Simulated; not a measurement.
# A two-dimensional sheet of InBiF₂ of the chair type: a line through an energy map, part 2 of 2

How does the energy of a two-dimensional sheet of InBiF₂ of the chair type (4 atoms in the cell) vary with lattice constant a of the sheet (both vectors scaled alike), at thickness: height of F3 above F4, all heights scaled alike = 4.055 Å?

DFT PBE+D3(BJ), scalar-relativistic, plane waves, PAW. The steps go on from the part before.

**6. The run at (5.122 Å, 4.055 Å)**

File input.yaml:

```yaml
crystal:
  lattice:
    - [5.122, 0.0, 0.0]
    - [-2.561, 4.4357821182, 0.0]
    - [0.0, 0.0, 33.8133333376]
  atoms:
    - { symbol: In, position: [0.3333333333, 0.6666666667, 0.479531581] }
    - { symbol: Bi, position: [0.6666666667, 0.3333333333, 0.466556365] }
    - { symbol: F, position: [0.3333333333, 0.6666666667, 0.5323233202] }
    - { symbol: F, position: [0.6666666667, 0.3333333333, 0.4124002129] }
  periodic: [true, true, false]
basis:
  ecutwfc: 420
kpoints:
  mp_grid: { grid: [9, 9, 1] }
hamiltonian:
  xc: pbe
  dispersion: d3bj
scf:
  occupations: { method: gaussian, width: 0.1 }
output:
  forces: true
  stress: true
  eigenvalues: true
```

The run is started by

```
> dft run input.yaml --threads 1 --pin off --max-ram 3072MiB --backend cpu --events-out ev --progress --plain --runs-dir out
```

Log, shortened:

```text
Warning: RAYON_NUM_THREADS=1 ignored (pool sized by the plan → 1); use --threads N
[...]
Pseudopotentials: kind: paw
Pseudopotential: In, paw, valence charge 13, recommended cutoff 420 eV (normal), In.paw
Pseudopotential: Bi, paw, valence charge 15, recommended cutoff 420 eV (normal), Bi.paw
Pseudopotential: F, paw, valence charge 7, recommended cutoff 420 eV (normal), F.paw
Functional definition: PBE
[...]
Crystal: 4 atoms, lattice volume = 768.242 Å³
Basis set: ecut = 420 eV, 15095 PW (Γ), exchange–correlation on 72×72×480 points (8 copies of the dense FFT grid, shifted against one another)
Bands: 26, of which v1, the nominal top of the filled ones, is band 21 counted from 1 (20 counted from 0)
Symmetry: 6 space group operations
Space group: P3m1 (ITA 156), of the structure as read, at distance tolerance 9.2e-5 Å
k-points: 12 of 81 (time reversal used)
[...]
SCF iter   1: F=—  HF=-19609.518416 eV  |F-HF|=—  |Δ(HF+E_count)|=         —  Δρ=1.30e-3  dr2=1.87e-2  ethr=1.77e-3  ⟨swp⟩=13.2  Hψ=2214  notcnv=0
[...]
SCF iter   7: F=-19609.518573 eV  HF=-19609.518572 eV  |F-HF|=3.09e-7  |Δ(HF+E_count)|=   1.21e-6  Δρ=4.32e-6  dr2=6.49e-8  ethr=2.38e-10  ⟨swp⟩=21.2  Hψ=2283  notcnv=0
[...]
SCF converged after 7 iterations
Free energy (F): -19609.518573 eV
[...]
E sigma→0 (E₀):  -19609.517533 eV
Entropy (-TS):   -0.002080 eV (-0.520 meV/atom)
Fermi energy:    -6.116916 eV
[...]
--- Forces (eV/Å), atoms counted from 1 ---
  atom   1  In     0.00000000    -0.00000000    -5.87818574
  atom   2  Bi     0.00000000     0.00000000     6.31754316
  atom   3  F      0.00000000    -0.00000000     6.35207067
  atom   4  F     -0.00000000    -0.00000000    -6.79164759
[...]
--- 2D stress c σ (N/m, compression-positive) ---
        0.184266      -0.000000       0.000000
        0.000000       0.184266       0.000000
        0.000000       0.000000       0.000000
  P = ½ c Tr σ = 0.1843 N/m
--- Band table (eV; the first three rows and the last of 12) ---
[... band rows left out ...]
[...]
```

Wall time 29 s (1 thread of Intel Xeon Platinum 8375C at 2.90GHz (Ice Lake), shared host); peak memory 0.83 GiB.

From the log: work function 6.40 eV (top face), 5.84 eV (bottom face).

**7. Point (5.259 Å, 4.055 Å)**

input.yaml, as its differences from that of step 6:

```diff
@@ -2,4 +2,4 @@
   lattice:
-    - [5.122, 0.0, 0.0]
-    - [-2.561, 4.4357821182, 0.0]
+    - [5.259, 0.0, 0.0]
+    - [-2.6295, 4.5544275985, 0.0]
     - [0.0, 0.0, 33.8133333376]
```

The run is started by

```
> dft run input.yaml --threads 1 --pin off --max-ram 3072MiB --backend cpu --events-out ev --progress --plain --runs-dir out
```

Log, shortened:

```text
[...]
SCF converged after 7 iterations
Free energy (F): -19609.504045 eV
[...]
E sigma→0 (E₀):  -19609.502922 eV
Entropy (-TS):   -0.002246 eV (-0.561 meV/atom)
Fermi energy:    -6.060944 eV
[...]
--- Forces (eV/Å), atoms counted from 1 ---
  atom   1  In     0.00000000    -0.00000000    -5.96458390
  atom   2  Bi     0.00000000     0.00000000     6.39782479
  atom   3  F      0.00000000    -0.00000000     6.31999627
  atom   4  F      0.00000000    -0.00000000    -6.75347916
[...]
--- 2D stress c σ (N/m, compression-positive) ---
       -0.517093       0.000000       0.000000
        0.000000      -0.517093       0.000000
        0.000000       0.000000       0.000000
  P = ½ c Tr σ = -0.5171 N/m
--- Band table (eV; the first three rows and the last of 12) ---
  k-point 0: bands = ["-31.6277", "-29.2019", "-28.7558", "-28.7558", "-28.6429", "-28.6429", "-27.5293", "-20.0196", "-20.0196", "-19.9740", "-19.9740", "-19.8161", "-16.6964", "-11.7509", "-11.0542", "-11.0542", "-10.4421", "-9.7713", "-9.7713", "-6.9755", "-6.0830", "-6.0830", [...]
[...]
```

Run time: 29 s. Hardware: 1 thread of Intel Xeon Platinum 8375C at 2.90GHz (Ice Lake), shared host; peak memory 0.84 GiB.

From the log: work function 6.32 eV (top face), 5.80 eV (bottom face).

**8. Grid point (5.395 Å, 4.055 Å)**

input.yaml, as its differences from that of step 7:

```diff
@@ -2,4 +2,4 @@
   lattice:
-    - [5.259, 0.0, 0.0]
-    - [-2.6295, 4.5544275985, 0.0]
+    - [5.395, 0.0, 0.0]
+    - [-2.6975, 4.6722070534, 0.0]
     - [0.0, 0.0, 33.8133333376]
```

The run is started by

```
> dft run input.yaml --threads 1 --pin off --max-ram 3072MiB --backend cpu --events-out ev --progress --plain --runs-dir out
```

Log, shortened:

```text
[...]
SCF converged after 7 iterations
Free energy (F): -19609.443423 eV
[...]
E sigma→0 (E₀):  -19609.442232 eV
Entropy (-TS):   -0.002383 eV (-0.596 meV/atom)
Fermi energy:    -6.000253 eV
[...]
--- Forces (eV/Å), atoms counted from 1 ---
  atom   1  In    -0.00000000    -0.00000000    -6.02966326
  atom   2  Bi     0.00000000     0.00000000     6.45350617
  atom   3  F      0.00000000    -0.00000000     6.29447155
  atom   4  F     -0.00000000    -0.00000000    -6.71857973
[...]
--- 2D stress c σ (N/m, compression-positive) ---
       -0.999070       0.000000       0.000000
       -0.000000      -0.999070       0.000000
        0.000000       0.000000       0.000000
  P = ½ c Tr σ = -0.9991 N/m
--- Band table (eV; the first three rows and the last of 12) ---
  k-point 0: bands = ["-31.5852", "-29.1570", "-28.7016", "-28.7016", "-28.5877", "-28.5877", "-27.4777", "-19.9214", "-19.9214", "-19.8843", "-19.8843", "-19.7167", "-16.5545", "-11.6594", "-11.0170", "-11.0170", "-10.4561", "-9.7281", "-9.7281", "-7.0277", "-6.0279", "-6.0279", [...]
[...]
```

It took 33 s on 1 thread of Intel Xeon Platinum 8375C at 2.90GHz (Ice Lake), shared host; peak memory 0.88 GiB.

From the log: work function 6.25 eV (top face), 5.75 eV (bottom face).

**9. Grid point (5.532 Å, 4.055 Å)**

input.yaml, as its differences from that of step 8:

```diff
@@ -2,4 +2,4 @@
   lattice:
-    - [5.395, 0.0, 0.0]
-    - [-2.6975, 4.6722070534, 0.0]
+    - [5.532, 0.0, 0.0]
+    - [-2.766, 4.7908525338, 0.0]
     - [0.0, 0.0, 33.8133333376]
```

The run is started by

```
> dft run input.yaml --threads 1 --pin off --max-ram 3072MiB --backend cpu --events-out ev --progress --plain --runs-dir out
```

Log, shortened:

```text
Warning: RAYON_NUM_THREADS=1 ignored (pool sized by the plan → 1); use --threads N
[...]
[... 5 set-up lines as earlier in the session ...]
[...]
Crystal: 4 atoms, lattice volume = 896.155 Å³
Basis set: ecut = 420 eV, 17549 PW (Γ), exchange–correlation on 80×80×480 points (8 copies of the dense FFT grid, shifted against one another)
Bands: 26, of which v1, the nominal top of the filled ones, is band 21 counted from 1 (20 counted from 0)
[... 1 set-up line as earlier in the session ...]
Space group: P3m1 (ITA 156), of the structure as read, at distance tolerance 9.6e-5 Å
k-points: 12 of 81 (time reversal used)
[...]
SCF iter   1: F=—  HF=-19609.345854 eV  |F-HF|=—  |Δ(HF+E_count)|=         —  Δρ=1.12e-3  dr2=1.59e-2  ethr=1.77e-3  ⟨swp⟩=11.1  Hψ=2086  notcnv=0
[...]
SCF iter   7: F=-19609.348541 eV  HF=-19609.348541 eV  |F-HF|=1.46e-7  |Δ(HF+E_count)|=   9.14e-7  Δρ=3.10e-6  dr2=5.11e-8  ethr=2.38e-10  ⟨swp⟩=20.0  Hψ=2164  notcnv=0
[...]
SCF converged after 7 iterations
Free energy (F): -19609.348541 eV
[...]
E sigma→0 (E₀):  -19609.347293 eV
Entropy (-TS):   -0.002497 eV (-0.624 meV/atom)
Fermi energy:    -5.936229 eV
[...]
--- Forces (eV/Å), atoms counted from 1 ---
  atom   1  In    -0.00000000    -0.00000000    -6.07988696
  atom   2  Bi     0.00000000     0.00000000     6.49155039
  atom   3  F      0.00000000    -0.00000000     6.27452230
  atom   4  F     -0.00000000    -0.00000000    -6.68644123
[...]
--- 2D stress c σ (N/m, compression-positive) ---
       -1.323028       0.000000       0.000000
        0.000000      -1.323028       0.000000
        0.000000       0.000000       0.000000
  P = ½ c Tr σ = -1.3230 N/m
--- Band table (eV; the first three rows and the last of 12) ---
[... band rows left out ...]
[...]
```

It took 38 s on 1 thread of Intel Xeon Platinum 8375C at 2.90GHz (Ice Lake), shared host; peak memory 0.93 GiB.

From the log: work function 6.17 eV (top face), 5.70 eV (bottom face).

**10. What came out**

The summary covers parts 1 to 2.

```
lattice constant a of the sheet (both vectors scaled alike) (Å)  step  energy (meV/atom)  slope (meV/atom per Å)  work function of the top face (eV)
                                                          4.712     3                106                    −566                                6.55
                                                          4.849     4                 45                    −334                                6.52
                                                          4.985     5                 12                    −158                                6.46
                                                          5.122     6                  0                     −26                                6.40
                                                          5.259     7                3.6                      74                                6.32
                                                          5.395     8                 19                     146                                6.25
                                                          5.532     9                 43                     198                                6.17
```

Energies count from the lowest point of the line. Slopes come from the forces (and the stress, where the cell changes), not from differences of energies.

What this shows: Along the line the energy is lowest at 5.122 Å. Energies and slopes round the minimum, fitted together, put the minimum at 5.1535 Å, with a curvature of about 780 meV/atom per Å². The highest point computed, at 4.712 Å, lies 106 meV/atom above the lowest. This is one cut through a surface in two coordinates; the map's lowest point lies off it. The runs treat Bi without spin-orbit coupling.
